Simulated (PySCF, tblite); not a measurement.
# C6H13GeOP: geometry, infrared bands and NMR shifts

Aim: predict the infrared bands and NMR shifts of C6H13GeOP (`CC(=O)[C@@H]1C[CH2][Ge@@H]([PH2])[CH2]1`).

Computed with tblite 0.8.0 and PySCF 2.14.0, with density-fitted response routines of our own, on a single molecule in the gas phase. Atoms are numbered from 0 throughout.

### 1 The molecule as given

22 atoms, charge 0, multiplicity 1; geometry from: force field or distance geometry start.

Bonds of the start (Å): C0–C1 1.49, C1–O2 1.26, C1–C3 1.48, C3–C4 1.50, C4–C5 1.53, C5–Ge6 1.96, Ge6–P7 2.26, Ge6–C8 1.96, C8–C3 1.48, C0–H9 1.11, C0–H10 1.10, C0–H11 1.11, C3–H12 1.12, C4–H13 1.09, C4–H14 1.14, C5–H15 1.09, C5–H16 1.11, Ge6–H17 1.54, P7–H18 1.46, P7–H19 1.45, C8–H20 1.08, C8–H21 1.13.

### 2 Geometry optimisation with GFN2-xTB

What the job is given:

```
{"job": {"kind": "relax", "xc": "GFN2-xTB", "basis": "xTB"}, "charge": 0, "multiplicity": 1}
C      2.883800     0.166800    -1.044700
C      1.893200     0.206900     0.067500
O      2.180000    -0.473600     1.086700
C      0.649000     1.000200     0.012100
C     -0.099900     0.810900     1.294900
C     -0.698300    -0.594000     1.330700
Ge    -1.478000    -0.544000    -0.468400
P     -3.563600     0.313600    -0.298000
C     -0.210000     0.771500    -1.165400
H      2.381000    -0.002200    -2.016100
H      3.525100     1.065200    -1.017700
H      3.538200    -0.712500    -0.879800
H      0.952800     2.075100     0.001900
H      0.466400     1.063800     2.186000
H     -1.003800     1.494900     1.225000
H      0.046500    -1.385300     1.450000
H     -1.473400    -0.651800     2.129700
H     -1.386400    -1.895400    -1.202600
H     -4.553300    -0.676100     0.117500
H     -3.543700     1.341400     0.730200
H      0.256800     0.372800    -2.055600
H     -0.773000     1.692300    -1.484600
```

On the command line:

```
$ OMP_NUM_THREADS=1 python probes_run.py task.json out
```

One launch serves the whole session: the jobs run in the order shown.

The program printed:

```text
step      E/eV     max force
  0    -759.91315    4.087
  1    -760.28259    4.254
  2    -760.52776    1.554
  3    -760.70908    1.183
  4    -760.91332    0.903
  5    -760.96049    0.763
  6    -760.99759    0.418
  7    -761.01658    0.344
  8    -761.03269    0.336
  9    -761.04668    0.422
 10    -761.06046    0.394
 11    -761.07189    0.311
 12    -761.08147    0.270
 13    -761.08923    0.236
 14    -761.09471    0.182
 15    -761.09844    0.161
 16    -761.10142    0.161
 17    -761.10391    0.135
 18    -761.10597    0.093
 19    -761.10773    0.086
 20    -761.10951    0.104
 21    -761.11169    0.139
 22    -761.11439    0.139
 23    -761.11724    0.146
 24    -761.11988    0.105
 25    -761.12238    0.121
 26    -761.12499    0.124
 27    -761.12749    0.124
 28    -761.12949    0.119
 29    -761.13128    0.112
 30    -761.13359    0.151
 31    -761.13698    0.164
 32    -761.14125    0.195
 33    -761.14525    0.153
 34    -761.14833    0.117
 35    -761.15074    0.111
 36    -761.15332    0.123
 37    -761.15645    0.152
 38    -761.15951    0.141
 39    -761.16189    0.109
 40    -761.16361    0.083
 41    -761.16503    0.081
 42    -761.16640    0.089
 43    -761.16782    0.101
 44    -761.16938    0.104
 45    -761.17101    0.134
 46    -761.17251    0.159
 47    -761.17470    0.112
 48    -761.17785    0.134
 49    -761.18234    0.152
 50    -761.18495    0.149
 51    -761.18738    0.103
 52    -761.18871    0.138
 53    -761.19013    0.148
 54    -761.19186    0.110
 55    -761.19498    0.190
 56    -761.19724    0.119
 57    -761.19935    0.150
 58    -761.20095    0.092
 59    -761.20234    0.202
 60    -761.20384    0.114
 61    -761.20561    0.231
 62    -761.20800    0.218
 63    -761.21041    0.295
 64    -761.21414    0.165
 65    -761.21320    1.002
 66    -761.22159    0.154
 67    -761.22605    0.151
 68    -761.23119    0.991
 69    -761.23749    0.169
 70    -761.24230    0.161
 71    -761.25131    0.926
 72    -761.26009    0.109
 73    -761.26473    0.136
 74    -761.26871    0.185
 75    -761.27175    0.121
 76    -761.27507    0.100
 77    -761.27737    0.115
 78    -761.27963    0.101
 79    -761.28186    0.107
 80    -761.28424    0.106
 81    -761.28656    0.263
 82    -761.28851    0.107
 83    -761.29021    0.139
 84    -761.29182    0.120
 85    -761.29369    0.139
 86    -761.29652    0.151
 87    -761.29991    0.123
 88    -761.30328    0.119
 89    -761.30615    0.108
 90    -761.30896    0.111
 91    -761.31219    0.150
 92    -761.31673    0.143
 93    -761.32251    0.179
 94    -761.32868    0.193
 95    -761.33296    0.288
 96    -761.33640    0.226
 97    -761.33891    0.227
 98    -761.34348    0.238
 99    -761.34757    0.187
100    -761.35327    0.182
101    -761.35809    0.187
102    -761.36284    0.169
103    -761.36647    0.175
104    -761.37007    0.161
105    -761.37361    0.161
106    -761.37779    0.137
107    -761.38090    0.120
108    -761.38503    0.222
109    -761.38863    0.158
110    -761.39080    0.105
111    -761.39217    0.099
112    -761.39376    0.103
113    -761.39592    0.111
114    -761.39892    0.114
115    -761.40338    0.116
116    -761.40655    0.130
117    -761.41016    0.142
118    -761.41326    0.115
119    -761.41521    0.130
120    -761.41615    0.392
121    -761.41920    0.104
122    -761.42064    0.060
123    -761.42228    0.063
124    -761.42348    0.068
125    -761.42474    0.062
126    -761.42607    0.078
127    -761.42748    0.063
128    -761.42871    0.076
129    -761.42973    0.078
130    -761.43056    0.071
131    -761.43124    0.061
132    -761.43173    0.045
133    -761.43209    0.041
134    -761.43242    0.039
135    -761.43277    0.036
136    -761.43313    0.042
137    -761.43338    0.046
138    -761.43352    0.036
139    -761.43364    0.023
140    -761.43375    0.022
141    -761.43385    0.023
142    -761.43394    0.021
143    -761.43403    0.023
144    -761.43412    0.023
145    -761.43422    0.020
146    -761.43431    0.027
147    -761.43439    0.030
148    -761.43448    0.029
149    -761.43458    0.024
150    -761.43470    0.031
151    -761.43484    0.031
152    -761.43498    0.033
153    -761.43509    0.031
154    -761.43515    0.021
155    -761.43519    0.013
156    -761.43522    0.010
157    -761.43524    0.010
```

Along the way: (not every step is listed)

| step | energy from step 0 (eV) | largest force (eV/Å) |
| --- | --- | --- |
| 0 | 0.0000 | 4.0872 |
| 1 | -0.3694 | 4.2544 |
| 2 | -0.6146 | 1.5536 |
| 3 | -0.7959 | 1.1825 |
| 4 | -1.0002 | 0.9033 |
| 5 | -1.0473 | 0.7629 |
| 6 | -1.0844 | 0.4175 |
| 7 | -1.1034 | 0.3441 |
| 8 | -1.1195 | 0.3362 |
| 22 | -1.2012 | 0.1387 |
| 36 | -1.2402 | 0.1231 |
| 50 | -1.2718 | 0.1486 |
| 64 | -1.3010 | 0.1649 |
| 78 | -1.3665 | 0.1014 |
| 92 | -1.4036 | 0.1432 |
| 106 | -1.4646 | 0.1368 |
| 120 | -1.5030 | 0.3922 |
| 134 | -1.5193 | 0.0390 |
| 148 | -1.5213 | 0.0292 |
| 152 | -1.5218 | 0.0331 |
| 153 | -1.5219 | 0.0312 |
| 154 | -1.5220 | 0.0209 |
| 155 | -1.5220 | 0.0127 |
| 156 | -1.5221 | 0.0100 |
| 157 | -1.5221 | 0.0099 |

Distances of close pairs at the start and the end, largest changes first:

| bond | before (Å) | after (Å) | change (Å) |
| --- | --- | --- | --- |
| P7–H18 | 1.460 | 1.386 | -0.074 |
| Ge6–P7 | 2.261 | 2.333 | +0.072 |
| P7–H19 | 1.454 | 1.385 | -0.069 |
| C1–O2 | 1.259 | 1.207 | -0.052 |
| C5–Ge6 | 1.961 | 2.010 | +0.048 |
| C3–C8 | 1.475 | 1.523 | +0.048 |
| C3–C4 | 1.497 | 1.544 | +0.046 |
| C4–H14 | 1.136 | 1.093 | -0.042 |

The final coordinates are the input of the step that follows.

### 3 Infrared spectrum with GFN2-xTB

What the job is given:

```
{"job": {"kind": "ir", "xc": "GFN2-xTB", "basis": "xTB"}, "charge": 0, "multiplicity": 1}
C      3.035351     0.131436    -0.425371
C      1.565244    -0.132897    -0.600500
O      1.126240    -1.223805    -0.872424
C      0.646462     1.042831    -0.383418
C      0.192467     0.993947     1.091045
C     -0.593234    -0.284812     1.356580
Ge    -1.592049    -0.585092    -0.361547
P     -3.874471    -0.102097    -0.329917
C     -0.586639     0.883801    -1.262931
H      3.385365     0.739322    -1.258424
H      3.213447     0.688379     0.491731
H      3.591635    -0.802231    -0.409239
H      1.175401     1.982200    -0.573704
H      1.053163     1.078620     1.759575
H     -0.451198     1.861348     1.261069
H      0.073504    -1.121481     1.551081
H     -1.238550    -0.165784     2.225894
H     -1.427090    -1.963212    -0.962374
H     -4.124070    -1.001350     0.694349
H     -3.705911     0.946373     0.559573
H     -0.306176     0.668746    -2.291660
H     -1.169304     1.806256    -1.260240
```

The program printed:

```text
mode    cm-1     km/mol
  1      58.5      0.68
  2      71.1      1.82
  3      87.7      6.61
  4      94.3     12.02
  5     111.7      0.64
  6     115.1     17.77
  7     193.3      0.85
  8     231.9      0.80
  9     275.6      6.69
 10     306.4      5.62
 11     344.9     23.20
 12     389.0     16.49
 13     470.8      9.52
 14     518.1     28.50
 15     564.7     66.51
 16     574.1     24.66
 17     596.8      4.49
 18     613.7     48.67
 19     673.3     16.13
 20     690.4     60.94
 21     745.3     71.99
 22     748.7      6.40
 23     784.6    145.95
 24     852.6     15.22
 25     908.6      3.46
 26     930.9      1.84
 27     978.7     17.25
 28     988.4     14.73
 29    1023.7      9.68
 30    1070.1      5.14
 31    1105.8      5.95
 32    1115.1     34.02
 33    1129.3     10.89
 34    1149.6     52.91
 35    1162.3     88.05
 36    1193.7      4.55
 37    1241.7      9.01
 38    1245.7     11.10
 39    1309.8     13.33
 40    1336.6     12.51
 41    1367.9     44.88
 42    1450.7     10.38
 43    1456.2      0.58
 44    1457.6     10.31
 45    1466.7      2.37
 46    1489.7      1.09
 47    1755.1    215.27
 48    1910.3    336.43
 49    2272.9    120.02
 50    2343.6    145.09
 51    2926.2     56.45
 52    2943.2     42.94
 53    2958.5     48.10
 54    2963.9     55.50
 55    2982.7     52.05
 56    3004.5     22.84
 57    3008.5     31.27
 58    3017.0      8.23
 59    3032.7      7.65
 60    3052.6     13.43
```

Which atoms move in the most intense modes:

| cm⁻¹ | km/mol | atoms |
| --- | --- | --- |
| 565 | 66.5 | C5 22 %, C8 18 %, Ge6 12 % |
| 745 | 72.0 | H19 46 %, H17 31 % |
| 785 | 145.9 | H20 17 %, H16 15 %, C8 14 %, H17 14 % |
| 1162 | 88.0 | H12 33 %, C1 21 %, H21 12 % |
| 1755 | 215.3 | C1 62 %, O2 36 % |
| 1910 | 336.4 | H17 98 % |
| 2273 | 120.0 | H18 50 %, H19 47 % |
| 2344 | 145.1 | H19 50 %, H18 47 % |

### 4 Shielding tensors: PBE0/pcSseg-1

The job, as its differences from that of step 3:

```diff
@@ -1,2 +1,2 @@
-{"job": {"kind": "ir", "xc": "GFN2-xTB", "basis": "xTB"}, "charge": 0, "multiplicity": 1}
+{"job": {"kind": "nmr", "xc": "PBE0", "basis": "pcSseg-1"}, "charge": 0, "multiplicity": 1}
 C      3.035351     0.131436    -0.425371
```

Method: GIAO PBE0/pcSseg-1 NMR shielding, non-relativistic, gas phase.

The program printed:

```text
coarse grid: 82224 points
cycle   1  E = -2728.8453983909  dE =  4.176e-01  |g| = 1.172e+00  |ddm| = 4.300e+00
cycle   2  E = -2728.4674200122  dE =  3.780e-01  |g| = 1.800e+00  |ddm| = 2.419e+00
cycle   3  E = -2728.9974704340  dE = -5.301e-01  |g| = 4.074e-01  |ddm| = 1.970e+00
cycle   4  E = -2729.0262587229  dE = -2.879e-02  |g| = 8.981e-02  |ddm| = 3.454e-01
cycle   5  E = -2729.0274336893  dE = -1.175e-03  |g| = 2.111e-02  |ddm| = 9.007e-02
cycle   6  E = -2729.0275461014  dE = -1.124e-04  |g| = 6.611e-03  |ddm| = 2.790e-02
cycle   7  E = -2729.0275553864  dE = -9.285e-06  |g| = 1.647e-03  |ddm| = 7.258e-03
final grid: 173256 points
cycle   8  E = -2729.0276698274  dE =  4.574e-07  |g| = 2.494e-03  |ddm| = 5.941e-03
cycle   9  E = -2729.0276674776  dE =  2.350e-06  |g| = 4.368e-03  |ddm| = 6.734e-03
cycle  10  E = -2729.0276710894  dE = -3.612e-06  |g| = 5.432e-04  |ddm| = 4.007e-03
cycle  11  E = -2729.0276711534  dE = -6.398e-08  |g| = 6.973e-05  |ddm| = 5.467e-04
cycle  12  E = -2729.0276711544  dE = -9.995e-10  |g| = 9.518e-06  |ddm| = 8.492e-05
converged SCF energy = -2729.0276711544

GIAO shielding tensors (ppm)
atom      isotropic    diamagn.    paramagn.     s11        s22        s33       span
  0 C      155.880     251.976     -96.095    133.217    141.915    192.509     59.292
  1 C      -32.946     252.483    -285.430   -109.938    -89.454    100.553    210.491
  2 O     -315.739     405.985    -721.724   -880.598   -408.432    341.813   1222.412
  3 C      132.957     255.329    -122.372    113.024    134.901    150.947     37.923
  4 C      154.233     249.067     -94.834    131.722    158.879    172.099     40.377
  5 C      169.720     251.423     -81.703    156.021    170.882    182.257     26.236
  6 Ge    1366.482    2756.965   -1390.482   1251.024   1368.660   1479.763    228.740
  7 P      610.429     966.553    -356.124    548.270    616.198    666.819    118.549
  8 C      165.541     249.782     -84.241    152.775    161.106    182.741     29.966
  9 H       29.587      28.713       0.874     26.068     28.324     34.369      8.301
 10 H       29.290      30.553      -1.263     25.464     29.886     32.519      7.055
 11 H       29.853      28.644       1.209     25.928     27.735     35.896      9.969
 12 H       28.534      35.153      -6.619     23.748     27.175     34.678     10.930
 13 H       29.776      32.386      -2.610     23.967     28.101     37.260     13.294
 14 H       30.191      32.843      -2.652     25.586     27.776     37.211     11.626
 15 H       31.003      32.548      -1.545     26.586     27.871     38.550     11.964
 16 H       30.796      31.874      -1.078     25.665     28.473     38.250     12.585
 17 H       26.244      30.169      -3.925     18.391     22.031     38.311     19.920
 18 H       30.609      29.638       0.971     24.880     27.589     39.358     14.477
 19 H       30.975      30.514       0.461     25.025     29.621     38.278     13.253
 20 H       30.585      31.773      -1.187     25.515     28.331     37.910     12.395
 21 H       31.403      32.401      -0.998     25.637     29.536     39.035     13.397
```

Wall time 2.5 min (1 thread of Arm Neoverse N1, shared host); peak memory 1.1 GiB.

The references, computed at this level on geometries of the same kind, shield at (ppm): 1H TMS 31.72, 13C TMS 186.9, 17O H2O 336.1, 31P H3PO4 318.4, 73Ge GeMe4 1331. Their shielding less the atom's gives the shift. The references are single molecules in the gas phase, so shifts against H2O, NH3, PH3, H3PO4 or CFCl3 are not on the usual liquid scales and can be off by tens of ppm. Atoms listed in one row are averaged.

| atoms | environment | σ (ppm) | δ (ppm) |
| --- | --- | --- | --- |
| C1 | ketone carbonyl carbon | -32.9 | 219.9 |
| C3 | sp3 CH α to a carbonyl | 133.0 | 54.0 |
| C4 | sp3 CH2 in a ring | 154.2 | 32.7 |
| C0 | methyl carbon α to a carbonyl | 155.9 | 31.0 |
| C8 | sp3 CH2 bonded to Ge | 165.5 | 21.4 |
| C5 | sp3 CH2 bonded to Ge | 169.7 | 17.2 |
| H17 | hydrogen on a germanium bonded to 2 C, P, in a 5-membered ring | 26.24 | 5.47 |
| H12 | hydrogen on an sp3 CH α to a carbonyl | 28.53 | 3.18 |
| H9, H10, H11 | hydrogen on a methyl carbon α to a carbonyl | 29.58 | 2.14 |
| H13 | hydrogen on an sp3 CH2 in a ring | 29.78 | 1.94 |
| H14 | hydrogen on an sp3 CH2 in a ring | 30.19 | 1.53 |
| H20 | hydrogen on an sp3 CH2 bonded to Ge | 30.59 | 1.13 |
| H18, H19 | hydrogen on a phosphorus bonded to Ge | 30.79 | 0.92 |
| H16 | hydrogen on an sp3 CH2 bonded to Ge | 30.80 | 0.92 |
| H15 | hydrogen on an sp3 CH2 bonded to Ge | 31.00 | 0.71 |
| H21 | hydrogen on an sp3 CH2 bonded to Ge | 31.40 | 0.31 |
| O2 | ketone oxygen | -315.7 | 651.8 |
| Ge6 | germanium bonded to 2 C, P, H, in a 5-membered ring | 1366 | -36 |
| P7 | phosphorus bonded to Ge, 2 H | 610.4 | -292.1 |

Charges from the same density, by scheme (e):

| atoms | Mulliken | IAO | Hirshfeld | ESP fit |
| --- | --- | --- | --- | --- |
| C0 | -0.22 | -0.47 | -0.12 | -0.63 |
| C1 | 0.22 | 0.39 | 0.18 | 0.83 |
| O2 | -0.36 | -0.41 | -0.19 | -0.55 |
| C3 | -0.39 | -0.16 | -0.04 | -0.19 |
| C4 | -0.13 | -0.24 | -0.07 | 0.08 |
| C5 | -0.45 | -0.50 | -0.16 | -0.47 |
| Ge6 | 0.28 | 0.60 | 0.31 | 0.44 |
| P7 | -0.08 | -0.11 | -0.05 | -0.40 |
| C8 | -0.33 | -0.49 | -0.16 | -0.35 |

Mayer bond orders: C0–C1 1.03, C1–O2 1.97, C1–C3 0.88, C3–C4 0.98, C4–C5 1.00, C5–Ge6 0.92, Ge6–P7 1.03, Ge6–C8 0.93, C8–C3 1.01.

Ring of atoms C3, C4, C5, Ge6, C8: NICS(0) -6.5, NICS(1) -4.3, NICS(1)zz -5.8 ppm (means of both faces).

The two faces differ (NICS(1)zz -2.8 and -8.8 ppm).

The fields below are evaluated on a grid from the run's orbitals.

Frontier orbitals at PBE0/pcSseg-1, with the share of their density that lies nearest to each atom:

| orbital | energy (eV) | lies on |
| --- | --- | --- |
| HOMO | -6.91 | P7 43 %; O2 14 %; Ge6 10 % |
| LUMO | -0.57 | C1 45 %; O2 29 % |

ELF in a plane through or near 5 of the atoms.

Values, 10 rows by 14 columns:
```
0.00 0.00 0.00 0.00 0.00 0.00 0.00 0.00 0.00 0.00 0.00 0.00 0.00 0.00
0.00 0.00 0.00 0.00 0.00 0.00 0.00 0.00 0.00 0.00 0.00 0.00 0.00 0.00
0.00 0.00 0.00 0.00 0.00 0.00 0.29 0.80 0.03 0.01 0.24 0.66 0.17 0.00
0.00 0.00 0.01 0.57 0.06 0.13 0.03 0.54 0.45 0.21 0.86 0.98 0.87 0.03
0.00 0.00 0.08 0.87 0.62 0.29 0.34 0.34 0.29 0.19 0.26 0.18 0.65 0.04
0.00 0.00 0.04 0.48 0.22 0.59 0.34 0.14 0.39 0.38 0.46 0.93 0.40 0.01
0.00 0.00 0.01 0.60 0.86 0.02 0.09 0.57 0.43 0.20 0.03 0.38 0.11 0.00
0.00 0.00 0.00 0.02 0.02 0.01 0.05 0.27 0.99 0.98 0.00 0.00 0.00 0.00
0.00 0.00 0.00 0.00 0.00 0.00 0.00 0.02 0.33 0.16 0.00 0.00 0.00 0.00
0.00 0.00 0.00 0.00 0.00 0.00 0.00 0.00 0.00 0.00 0.00 0.00 0.00 0.00
```
The map spans 13.7 Å across and 9.8 Å up, centred on the molecule. Atoms in the plane (x, y in Å): C0 (-3.0, 0.1), C1 (-1.6, 0.4), C5 (0.8, -1.3), P7 (3.8, 0.8), H16 (1.5, -2.1).

On the surface of density 0.002 e/bohr³ the electrostatic potential runs from -1.50 V near O2 to 1.10 V near H10.

### 5 Results

| quantity | value |
| --- | --- |
| strongest single infrared mode (GFN2-xTB) | 1910 cm⁻¹, 336 km/mol |
| zero-point energy (GFN2-xTB) | 107.0 kcal/mol |
| 13C shifts against TMS (PBE0/pcSseg-1) | 219.9, 54.0, 32.7, 31.0, 21.4, 17.2 ppm |
| 1H shifts against TMS (PBE0/pcSseg-1, means over atoms taken as alike) | 5.47, 3.18, 2.14, 1.94, 1.53, 1.13, 0.92, 0.92, 0.71, 0.31 ppm |
| 17O shifts against H2O (PBE0/pcSseg-1) | 651.8 ppm |
| 73Ge shifts against GeMe4 (PBE0/pcSseg-1) | -36 ppm |
| 31P shifts against H3PO4 (PBE0/pcSseg-1) | -292.1 ppm |
| surface potential, least and greatest | -1.50 V and 1.10 V |

**Reading.** The optimisation took 157 steps and gained 1.522 eV; among the close pairs (by a distance rule), P7–H18 changed most, from 1.460 to 1.386 Å. All 60 modes are real, so the xTB geometry is a minimum. The strongest single mode, at 1910 cm⁻¹, moves mainly H17. GFN2-xTB is a fitted tight-binding method: band positions and strengths are rough. Its intensities can rank the bands wrongly. C1 (ketone carbonyl carbon) lies farthest downfield among carbon, at 219.9 ppm; the double bond to the heteroatom, with no lone-pair donor beside it, deshields it most. At PBE0/pcSseg-1: The largest span, 1222 ppm, is at O2, where the paramagnetic term is -722 ppm. By nearest atom (PBE0/pcSseg-1), the HOMO sits on P7 43 %; O2 14 % and the LUMO on C1 45 %; O2 29 %. Spin-orbit coupling is left out, which matters for shieldings and couplings at and beside the heavy atoms.
